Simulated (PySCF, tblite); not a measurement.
# VH₂O₄−: changes of charge

Aim: compute the changes of charge of VH₂O₄− (`[O]=[V-](=[O])([OH])[OH]`).

Programs: tblite 0.8.0 and PySCF 2.14.0, with routines of our own; each step states its level. All values are computed. Atoms count from 0.

## Step 1: The system as given

7 atoms, charge -1, multiplicity 1; geometry from: start built from the parent or by distance geometry.

## Step 2: Optimising the geometry with GFN2-xTB

The job: settings as JSON, then the geometry in Å.

```
{"job": {"kind": "relax", "xc": "GFN2-xTB", "basis": "xTB"}, "charge": -1, "multiplicity": 1}
V      0.316000     0.063000     0.200000
O      0.300000     0.045900     1.725200
O      1.696600     0.409200    -0.391200
O     -0.842800     1.294400    -0.359800
H     -0.570400     1.720800    -1.134800
O     -0.205000    -1.511700    -0.370300
H     -0.687600    -2.011800     0.276700
```

Run with:

```console
> OMP_NUM_THREADS=1 python redox_run.py task.json out
```

This one command runs all jobs of the session in turn.

Output:

```text
step      E/eV     max force
  0    -530.48492    1.936
  1    -530.52086    0.799
  2    -530.52907    0.192
  3    -530.52989    0.102
  4    -530.53049    0.101
  5    -530.53092    0.075
  6    -530.53106    0.046
  7    -530.53122    0.057
  8    -530.53132    0.051
  9    -530.53136    0.024
 10    -530.53138    0.018
 11    -530.53140    0.015
 12    -530.53141    0.015
 13    -530.53142    0.008
```

Step by step:

| step | energy from step 0 (eV) | largest force (eV/Å) |
| --- | --- | --- |
| 0 | 0.0000 | 1.9360 |
| 1 | -0.0359 | 0.7989 |
| 2 | -0.0442 | 0.1921 |
| 3 | -0.0450 | 0.1023 |
| 4 | -0.0456 | 0.1012 |
| 5 | -0.0460 | 0.0750 |
| 6 | -0.0461 | 0.0462 |
| 7 | -0.0463 | 0.0569 |
| 8 | -0.0464 | 0.0508 |
| 9 | -0.0464 | 0.0241 |
| 10 | -0.0465 | 0.0176 |
| 11 | -0.0465 | 0.0149 |
| 12 | -0.0465 | 0.0153 |
| 13 | -0.0465 | 0.0077 |

Distances of close pairs at the start and the end, largest changes first:

| bond | before (Å) | after (Å) | change (Å) |
| --- | --- | --- | --- |
| O3–H4 | 0.926 | 0.961 | +0.035 |
| V0–O3 | 1.781 | 1.749 | -0.032 |
| V0–O1 | 1.525 | 1.543 | +0.018 |
| O5–H6 | 0.950 | 0.961 | +0.011 |
| V0–H4 | 2.306 | 2.311 | +0.006 |
| V0–O5 | 1.754 | 1.750 | -0.004 |
| V0–H6 | 2.306 | 2.310 | +0.004 |
| V0–O2 | 1.541 | 1.543 | +0.002 |

The end geometry stands in the next job.

## Step 3: Infrared spectrum with GFN2-xTB

The job: settings as JSON, then the geometry in Å.

```
{"job": {"kind": "ir", "xc": "GFN2-xTB", "basis": "xTB"}, "charge": -1, "multiplicity": 1}
V      0.301460     0.069764     0.197858
O      0.305775     0.036648     1.740844
O      1.684028     0.411918    -0.396483
O     -0.834472     1.281468    -0.350363
H     -0.563777     1.732946    -1.154214
O     -0.194501    -1.509159    -0.370526
H     -0.691846    -2.013766     0.278719
```

Output:

```text
mode    cm-1     km/mol
  1     173.6      7.53
  2     225.8     23.22
  3     228.7     27.69
  4     249.8    116.40
  5     274.7      3.37
  6     287.3    100.73
  7     344.3    128.75
  8     446.1    243.23
  9     469.1     98.59
 10     556.9     79.71
 11     570.4     44.37
 12     880.6     52.13
 13     967.7    111.10
 14    3588.3      6.64
 15    3591.9      8.63
ZPE 76.892  H(298)-E 98.261  G(298)-E -1.292 kJ/mol  S 333.90 J/(mol K)
```

Hardware: 1 thread of Arm Neoverse V1, shared host.

The strongest bands and the atoms that carry them (share of the mass-weighted mode):

| cm⁻¹ | km/mol | atoms |
| --- | --- | --- |
| 250 | 116.4 | V0 25 %, O2 24 %, O1 23 % |
| 287 | 100.7 | H6 32 %, H4 31 %, O5 10 % |
| 344 | 128.8 | O1 18 %, O2 18 %, H6 17 %, H4 16 % |
| 446 | 243.2 | O5 37 %, O3 36 %, V0 21 % |
| 469 | 98.6 | O3 40 %, O5 39 %, V0 16 % |
| 557 | 79.7 | H4 49 %, H6 38 % |
| 881 | 52.1 | O2 41 %, O1 41 %, V0 17 % |
| 968 | 111.1 | O2 34 %, O1 34 %, V0 32 % |

## Step 4: Geometry optimisation at BP86-D3(BJ)/ma-def2-SVP

The job, as its differences from that of step 3:

```diff
@@ -1,2 +1,2 @@
-{"job": {"kind": "ir", "xc": "GFN2-xTB", "basis": "xTB"}, "charge": -1, "multiplicity": 1}
+{"job": {"xc": "BP86", "basis": "ma-def2-SVP", "d3": "d3bj", "grid": 1, "kind": "geom"}, "charge": -1, "multiplicity": 1}
 V      0.301460     0.069764     0.197858
```

Output:

```text
step   0  E = -1246.18005723  max force = 0.111124
step   1  E = -1246.20994224  max force = 0.015065
step   2  E = -1246.21085465  max force = 0.002525
step   3  E = -1246.21090412  max force = 0.000914
step   4  E = -1246.21090628  max force = 0.000157
optimisation converged
```

Run time: 34 s. Hardware: 1 thread of Arm Neoverse V1, shared host; peak memory 0.4 GiB.

The steps of the relaxation:

| step | energy from step 0 (eV) | largest force component (eV/Å) |
| --- | --- | --- |
| 0 | 0.0000 | 5.7142 |
| 1 | -0.8132 | 0.7747 |
| 2 | -0.8380 | 0.1298 |
| 3 | -0.8394 | 0.0470 |
| 4 | -0.8394 | 0.0081 |

Close pairs (by a distance rule), those that changed most:

| bond | before (Å) | after (Å) | change (Å) |
| --- | --- | --- | --- |
| V0–O3 | 1.749 | 1.868 | +0.119 |
| V0–O5 | 1.750 | 1.867 | +0.117 |
| V0–O2 | 1.543 | 1.634 | +0.090 |
| V0–O1 | 1.543 | 1.633 | +0.090 |
| V0–H6 | 2.310 | 2.372 | +0.063 |
| V0–H4 | 2.311 | 2.369 | +0.058 |
| O3–H4 | 0.961 | 0.976 | +0.015 |
| O5–H6 | 0.961 | 0.976 | +0.015 |

The next job starts from the end point, and lists it.

| at the end point | value |
| --- | --- |
| point group (found at 0.08 Å tolerance) | C2 |
| rotational constants (GHz, main isotopes) | 4.006, 3.572, 3.420 |

## Step 5: Single point (VH2O4−): B3LYP-D3(BJ)/ma-def2-SVP

Geometry: BP86-D3(BJ)/ma-def2-SVP.

The job: settings as JSON, then the geometry in Å.

```
{"job": {"kind": "sp", "xc": "B3LYP", "basis": "ma-def2-SVP", "d3": "d3bj", "grid": 2}, "charge": -1, "multiplicity": 1}
V      0.316565     0.072861     0.210748
O      0.320818     0.044312     1.843886
O      1.785635     0.428476    -0.409064
O     -0.900894     1.362390    -0.374661
H     -0.563006     1.763183    -1.197476
O     -0.220078    -1.603523    -0.411812
H     -0.729794    -2.054678     0.287095
```

Output:

```text
coarse grid: 33224 points
cycle   1  E = -1245.4814214022  dE =  2.117e-01  |g| = 1.713e+00  |ddm| = 5.396e+00
cycle   2  E = -1230.5656422809  dE =  1.492e+01  |g| = 8.262e+00  |ddm| = 1.464e+01
cycle   3  E = -1245.6523849379  dE = -1.509e+01  |g| = 1.350e+00  |ddm| = 1.632e+01
cycle   4  E = -1245.9038398838  dE = -2.515e-01  |g| = 8.691e-01  |ddm| = 3.388e+00
cycle   5  E = -1246.0197264249  dE = -1.159e-01  |g| = 3.108e-01  |ddm| = 5.077e-01
cycle   6  E = -1246.0306384546  dE = -1.091e-02  |g| = 1.985e-01  |ddm| = 5.843e-01
cycle   7  E = -1246.0374653023  dE = -6.827e-03  |g| = 3.774e-02  |ddm| = 1.174e-01
cycle   8  E = -1246.0377127668  dE = -2.475e-04  |g| = 5.099e-03  |ddm| = 5.160e-02
cycle   9  E = -1246.0377108005  dE =  1.966e-06  |g| = 5.915e-03  |ddm| = 8.616e-03
cycle  10  E = -1246.0377176862  dE = -6.886e-06  |g| = 1.295e-03  |ddm| = 4.845e-03
final grid: 68872 points
cycle  11  E = -1246.0377688066  dE =  7.577e-06  |g| = 6.639e-03  |ddm| = 1.230e-02
cycle  12  E = -1246.0375570063  dE =  2.118e-04  |g| = 3.495e-02  |ddm| = 6.028e-02
cycle  13  E = -1246.0377765659  dE = -2.196e-04  |g| = 8.654e-04  |ddm| = 5.019e-02
cycle  14  E = -1246.0377767127  dE = -1.468e-07  |g| = 1.814e-04  |ddm| = 7.235e-04
cycle  15  E = -1246.0377767185  dE = -5.810e-09  |g| = 6.638e-05  |ddm| = 1.848e-04
converged SCF energy = -1246.0377767185
```

Run time: 4.1 s. Hardware: 1 thread of Arm Neoverse V1, shared host; peak memory 0.53 GiB.

## Step 6: Single point (VH2O4 radical): B3LYP-D3(BJ)/ma-def2-SVP

Geometry: BP86-D3(BJ)/ma-def2-SVP, that of another charge or spin state.

The job, as its differences from that of step 5:

```diff
@@ -1,2 +1,2 @@
-{"job": {"kind": "sp", "xc": "B3LYP", "basis": "ma-def2-SVP", "d3": "d3bj", "grid": 2}, "charge": -1, "multiplicity": 1}
+{"job": {"kind": "sp", "xc": "B3LYP", "basis": "ma-def2-SVP", "d3": "d3bj", "grid": 2}, "charge": 0, "multiplicity": 2}
 V      0.316565     0.072861     0.210748
```

Output:

```text
final grid: 68872 points
cycle   1  E = -1245.8557388131  dE =  7.748e-09  |g| = 1.490e-04  |ddm| = 1.711e-04
cycle   2  E = -1245.8557387341  dE =  7.904e-08  |g| = 4.665e-04  |ddm| = 6.318e-04
cycle   3  E = -1245.8557388174  dE = -8.329e-08  |g| = 1.171e-04  |ddm| = 6.658e-04
cycle   4  E = -1245.8557388226  dE = -5.218e-09  |g| = 5.597e-06  |ddm| = 2.069e-04
converged SCF energy = -1245.8557388226
```

Wall time 2.3 min (1 thread of Arm Neoverse V1, shared host); peak memory 0.57 GiB.

## Step 7: Relaxing the molecule with GFN2-xTB

This step treats VH₂O₄ radical.

The job: settings as JSON, then the geometry in Å.

```
{"job": {"kind": "relax", "xc": "GFN2-xTB", "basis": "xTB"}, "charge": 0, "multiplicity": 2}
V      0.332800     0.066700     0.205500
O      0.310100     0.053000     1.820900
O      1.803100     0.420900    -0.405900
O     -0.903400     1.377000    -0.395300
H     -0.566200     1.759300    -1.186100
O     -0.231100    -1.605200    -0.420600
H     -0.729400    -2.048800     0.276100
```

Output:

```text
step      E/eV     max force
  0    -520.13076    2.607
  1    -520.40877    1.910
  2    -520.69826    2.824
  3    -520.86519    1.685
  4    -520.98105    1.240
  5    -521.01206    0.617
  6    -521.02684    0.383
  7    -521.04813    0.479
  8    -521.07677    0.865
  9    -521.11101    0.972
 10    -521.14043    0.558
 11    -521.16321    0.439
 12    -521.19311    0.628
 13    -521.23420    1.069
 14    -521.29268    1.216
 15    -521.33449    0.669
 16    -521.35753    0.635
 17    -521.37206    0.432
 18    -521.38496    0.460
 19    -521.42116    0.164
 20    -521.42466    0.176
 21    -521.42548    0.071
 22    -521.42567    0.061
 23    -521.42618    0.072
 24    -521.42644    0.075
 25    -521.42667    0.039
 26    -521.42672    0.018
 27    -521.42674    0.021
 28    -521.42678    0.036
 29    -521.42685    0.049
 30    -521.42692    0.043
 31    -521.42697    0.022
 32    -521.42701    0.022
 33    -521.42706    0.028
 34    -521.42712    0.040
 35    -521.42717    0.034
 36    -521.42720    0.014
 37    -521.42720    0.003
```

Hardware: 1 thread of Arm Neoverse V1, shared host.

Relaxation path: (not every step is listed)

| step | energy from step 0 (eV) | largest force (eV/Å) |
| --- | --- | --- |
| 0 | 0.0000 | 2.6071 |
| 1 | -0.2780 | 1.9098 |
| 2 | -0.5675 | 2.8244 |
| 3 | -0.7344 | 1.6849 |
| 4 | -0.8503 | 1.2401 |
| 5 | -0.8813 | 0.6168 |
| 6 | -0.8961 | 0.3835 |
| 7 | -0.9174 | 0.4787 |
| 8 | -0.9460 | 0.8652 |
| 10 | -1.0097 | 0.5580 |
| 12 | -1.0624 | 0.6284 |
| 14 | -1.1619 | 1.2161 |
| 16 | -1.2268 | 0.6347 |
| 18 | -1.2542 | 0.4600 |
| 20 | -1.2939 | 0.1764 |
| 22 | -1.2949 | 0.0608 |
| 24 | -1.2957 | 0.0749 |
| 26 | -1.2960 | 0.0179 |
| 28 | -1.2960 | 0.0365 |
| 30 | -1.2962 | 0.0427 |
| 32 | -1.2962 | 0.0224 |
| 33 | -1.2963 | 0.0284 |
| 34 | -1.2964 | 0.0399 |
| 35 | -1.2964 | 0.0343 |
| 36 | -1.2964 | 0.0139 |
| 37 | -1.2964 | 0.0030 |

Distances of close pairs at the start and the end, largest changes first:

| bond | before (Å) | after (Å) | change (Å) |
| --- | --- | --- | --- |
| V0–O3 | 1.899 | 1.611 | -0.288 |
| V0–O5 | 1.872 | 1.611 | -0.261 |
| V0–O2 | 1.631 | 1.559 | -0.072 |
| V0–O1 | 1.616 | 1.559 | -0.057 |
| O3–H4 | 0.941 | 0.959 | +0.018 |
| O5–H6 | 0.965 | 0.959 | -0.006 |

The end geometry stands in the next job.

## Step 8: Harmonic vibrations with GFN2-xTB

The job: settings as JSON, then the geometry in Å.

```
{"job": {"kind": "ir", "xc": "GFN2-xTB", "basis": "xTB"}, "charge": 0, "multiplicity": 2}
V      0.248131     0.057600     0.155205
O      0.463218     0.395460     1.661859
O      1.779395     0.105532    -0.133950
O     -0.567840     1.205278    -0.627879
H     -0.920229     2.009483    -1.013450
O     -0.379950    -1.409426    -0.067476
H     -0.606812    -2.341097    -0.079747
```

Output:

```text
mode    cm-1     km/mol
  1     220.8      2.33
  2     230.6      0.00
  3     235.4      2.82
  4     239.6     10.64
  5     305.3      3.35
  6     410.4      0.05
  7     418.4    329.07
  8     430.6     54.19
  9     442.2    321.70
 10     667.0      6.87
 11     740.7    139.32
 12     788.4      1.84
 13     878.3     45.72
 14    3602.1    173.77
 15    3608.3     34.12
ZPE 79.061  H(298)-E 99.406  G(298)-E 0.450 kJ/mol  S 331.90 J/(mol K)
```

Which atoms move in the most intense modes:

| cm⁻¹ | km/mol | atoms |
| --- | --- | --- |
| 240 | 10.6 | V0 20 %, O1 20 %, O2 19 %, H6 16 % |
| 418 | 329.1 | H4 41 %, H6 38 % |
| 431 | 54.2 | H6 30 %, H4 27 %, O5 17 %, O3 16 % |
| 442 | 321.7 | H6 34 %, H4 33 %, O5 12 %, O3 12 % |
| 741 | 139.3 | V0 34 %, O5 30 %, O3 30 % |
| 878 | 45.7 | O1 36 %, O2 35 %, V0 26 % |
| 3602 | 173.8 | H6 48 %, H4 46 % |
| 3608 | 34.1 | H4 48 %, H6 46 % |

(Continued in part 2 of 2.)
